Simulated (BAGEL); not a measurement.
# CH5BOS (SMILES COBS) at RI-MP2/def2-SVP (density fitting with qzvpp-jkfit)

What is the energy change on altering one bond length of CH5BOS at RI-MP2/def2-SVP (density fitting with qzvpp-jkfit)? 

The results are computed with BAGEL 1.2.2.

1 further run of the same task is left out (set aside as unsound or not needed).

## Step 1: The molecule

CH5BOS: 9 atoms, total charge 0, spin state singlet. SMILES: `COBS`. Geometry: relaxed at PBE0-D4/def2-TZVP. This is one conformer, not always the lowest.

Bond lengths: C1–O2 1.412 Å, O2–B3 1.343 Å, B3–S4 1.807 Å, C1–H5 1.094 Å, C1–H6 1.092 Å, C1–H7 1.092 Å, B3–H8 1.199 Å, S4–H9 1.341 Å. Some angles: C1–O2–B3 121.9°, O2–B3–S4 117.2°, O2–C1–H5 111.4°, O2–C1–H6 108.9°, O2–C1–H7 108.9°, O2–B3–H8 121.9°, S4–B3–H8 120.9°, B3–S4–H9 95.3°, H5–C1–H6 109.4°, H5–C1–H7 109.4°.

## Step 2: The energy at RI-MP2/def2-SVP (density fitting with qzvpp-jkfit)

calc.json

```json
{ "bagel" : [

{
  "title" : "molecule",
  "basis" : "svp",
  "df_basis" : "qzvpp-jkfit",
  "angstrom" : "true",
  "geometry" : [
    { "atom" : "C", "xyz" : [       0.569500,       0.756200,      -1.208400 ] },
    { "atom" : "O", "xyz" : [       0.058000,       0.724300,       0.107400 ] },
    { "atom" : "B", "xyz" : [      -0.311900,      -0.424400,       0.697800 ] },
    { "atom" : "S", "xyz" : [      -0.950000,      -0.317900,       2.384900 ] },
    { "atom" : "H", "xyz" : [       0.616800,      -0.246400,      -1.642400 ] },
    { "atom" : "H", "xyz" : [      -0.075000,       1.387200,      -1.823700 ] },
    { "atom" : "H", "xyz" : [       1.571200,       1.190000,      -1.188400 ] },
    { "atom" : "H", "xyz" : [      -0.226000,      -1.480600,       0.136800 ] },
    { "atom" : "H", "xyz" : [      -1.164300,      -1.634700,       2.518700 ] }
  ]
},

{
  "title" : "hf"
},

{
  "title" : "mp2",
  "ncore" : 8
}

]}
```

Launch:

```
BAGEL_NUM_THREADS=1 BAGEL calc.json > calc.out
```

Standard output:

```text
* using 1 threads per process

  ===============================================================
  ===============================================================

  *** Geometry ***

  { "atom" : "C", "xyz" : [      1.076199,      1.429011,     -2.283545 ] },
  { "atom" : "O", "xyz" : [      0.109604,      1.368729,      0.202957 ] },
  { "atom" : "B", "xyz" : [     -0.589406,     -0.802000,      1.318651 ] },
  { "atom" : "S", "xyz" : [     -1.795240,     -0.600744,      4.506808 ] },
  { "atom" : "H", "xyz" : [      1.165583,     -0.465629,     -3.103686 ] },
  { "atom" : "H", "xyz" : [     -0.141729,      2.621428,     -3.446294 ] },
  { "atom" : "H", "xyz" : [      2.969138,      2.248774,     -2.245751 ] },
  { "atom" : "H", "xyz" : [     -0.427078,     -2.797929,      0.258515 ] },
  { "atom" : "H", "xyz" : [     -2.200208,     -3.089135,      4.759653 ] },

  Number of auxiliary basis functions:      445

  Since a DF basis is specified, we compute 2- and 3-index integrals:
    o Being stored without compression. Storage requirement is 0.026 GB

  Number of basis functions:       85
  Number of electrons      :       40

    * METHOD: MOLECULE                             0.14

  *** RHF ***

  === Nuclear Repulsion ===
   144.3856322443

      * DIIS with orbital gradients will be used.

  === RHF iteration (svp) ===
      0       -537.54576894          0.01518767           0.04
      1       -537.64769080          0.00995275           0.03
      2       -537.69055915          0.00160484           0.03
      3       -537.69245685          0.00032656           0.03
      4       -537.69253026          0.00007949           0.04
      5       -537.69253761          0.00002067           0.03
      6       -537.69253829          0.00000730           0.03
      7       -537.69253837          0.00000236           0.03
      8       -537.69253838          0.00000084           0.03
      9       -537.69253838          0.00000025           0.03
     10       -537.69253838          0.00000008           0.03
     11       -537.69253838          0.00000002           0.04
     12       -537.69253838          0.00000001           0.03
    * SCF iteration converged.

    * Permanent dipole moment:
           (   -0.275868,     0.456652,     0.861155) a.u.

    * METHOD: HF                                   0.56

  *** RHF ***

  === Nuclear Repulsion ===
   144.3856322443

      * DIIS with orbital gradients will be used.

  === RHF iteration (svp) ===
      0       -537.69253838          0.00000000           0.03
    * SCF iteration converged.

    * Permanent dipole moment:
           (   -0.275868,     0.456652,     0.861155) a.u.

  === DF-MP2 calculation ===

    * freezing 8 orbitals
    * 3-index integral transformation done
    * assembly done

      MP2 correlation energy:   -0.5426185486      0.02

      MP2 total energy:       -538.2351569319

    * METHOD: MP2                                  0.10

  ===============================================================
```

Run time: 0.94 s. Hardware: 1 thread of Intel Xeon 6975P-C (Granite Rapids), shared host; peak memory 0.11 GiB.

## Step 3: The distorted shape, same level

calc.json

```json
{ "bagel" : [

{
  "title" : "molecule",
  "basis" : "svp",
  "df_basis" : "qzvpp-jkfit",
  "angstrom" : true,
  "geometry" : [
    { "atom" : "C", "xyz" : [      -0.231855,       0.409162,      -1.224400 ] },
    { "atom" : "O", "xyz" : [      -0.743355,       0.377262,       0.091400 ] },
    { "atom" : "B", "xyz" : [      -1.113255,      -0.771438,       0.681800 ] },
    { "atom" : "S", "xyz" : [      -1.751355,      -0.664938,       2.368900 ] },
    { "atom" : "H", "xyz" : [      -0.184555,      -0.593438,      -1.658400 ] },
    { "atom" : "H", "xyz" : [      -0.876355,       1.040162,      -1.839700 ] },
    { "atom" : "H", "xyz" : [       1.571200,       1.190000,      -1.188400 ] },
    { "atom" : "H", "xyz" : [      -1.027355,      -1.827638,       0.120800 ] },
    { "atom" : "H", "xyz" : [      -1.965655,      -1.981738,       2.502700 ] }
  ]
},

{
  "title" : "hf"
},

{
  "title" : "mp2",
  "ncore" : 8
}

]}
```

Launch:

```
BAGEL_NUM_THREADS=1 BAGEL calc.json > calc.out
```

Standard output:

```text
* using 1 threads per process

  ===============================================================
  ===============================================================

  *** Geometry ***

  { "atom" : "C", "xyz" : [     -0.438142,      0.773204,     -2.313781 ] },
  { "atom" : "O", "xyz" : [     -1.404737,      0.712922,      0.172721 ] },
  { "atom" : "B", "xyz" : [     -2.103747,     -1.457807,      1.288415 ] },
  { "atom" : "S", "xyz" : [     -3.309581,     -1.256551,      4.476572 ] },
  { "atom" : "H", "xyz" : [     -0.348758,     -1.121435,     -3.133922 ] },
  { "atom" : "H", "xyz" : [     -1.656071,      1.965621,     -3.476529 ] },
  { "atom" : "H", "xyz" : [      2.969138,      2.248774,     -2.245751 ] },
  { "atom" : "H", "xyz" : [     -1.941420,     -3.453735,      0.228279 ] },
  { "atom" : "H", "xyz" : [     -3.714550,     -3.744942,      4.729418 ] },

  Number of auxiliary basis functions:      445

  Since a DF basis is specified, we compute 2- and 3-index integrals:
    o Being stored without compression. Storage requirement is 0.026 GB

  Number of basis functions:       85
  Number of electrons      :       40

    * METHOD: MOLECULE                             0.15

  *** RHF ***

  === Nuclear Repulsion ===
   141.9794143507

      * DIIS with orbital gradients will be used.

  === RHF iteration (svp) ===
      0       -537.38856568          0.01537157           0.04
      1       -537.49150535          0.01089973           0.03
      2       -537.54571123          0.00166403           0.03
      3       -537.54815613          0.00034056           0.03
      4       -537.54826690          0.00013043           0.03
      5       -537.54828412          0.00003721           0.03
      6       -537.54828576          0.00001637           0.03
      7       -537.54828602          0.00000320           0.03
      8       -537.54828604          0.00000094           0.03
      9       -537.54828604          0.00000031           0.03
     10       -537.54828604          0.00000010           0.03
     11       -537.54828604          0.00000003           0.03
     12       -537.54828604          0.00000001           0.03
     13       -537.54828604          0.00000000           0.03
    * SCF iteration converged.

    * Permanent dipole moment:
           (    0.298823,     0.745814,     0.698909) a.u.

    * METHOD: HF                                   0.56

  *** RHF ***

  === Nuclear Repulsion ===
   141.9794143507

      * DIIS with orbital gradients will be used.

  === RHF iteration (svp) ===
      0       -537.54828604          0.00000000           0.03
    * SCF iteration converged.

    * Permanent dipole moment:
           (    0.298823,     0.745814,     0.698909) a.u.

  === DF-MP2 calculation ===

    * freezing 8 orbitals
    * 3-index integral transformation done
    * assembly done

      MP2 correlation energy:   -0.5566393371      0.02

      MP2 total energy:       -538.1049253765

    * METHOD: MP2                                  0.09

  ===============================================================
```

Run time: 0.96 s. Hardware: 1 thread of Intel Xeon 6975P-C (Granite Rapids), shared host; peak memory 0.11 GiB.

## Step 4: Results

Level: RI-MP2/def2-SVP (density fitting with qzvpp-jkfit), 8 core orbitals frozen.

| quantity | value |
| --- | --- |
| first shape: total energy | -538.23516 Eh |
| first shape: correlation energy (8 core orbitals frozen) | -542.6 mEh |
| distorted shape: total energy | -538.10493 Eh |
| distorted shape: correlation energy (8 core orbitals frozen) | -556.6 mEh |
| energy change with the C1–H7 bond stretched from 1.092 to 1.965 Å | 3.544 eV |

With the C1–H7 bond stretched from 1.092 to 1.965 Å the energy rises by 3.54 eV (342 kJ/mol). The first shape isn't relaxed at this level, so the change isn't measured from a minimum.
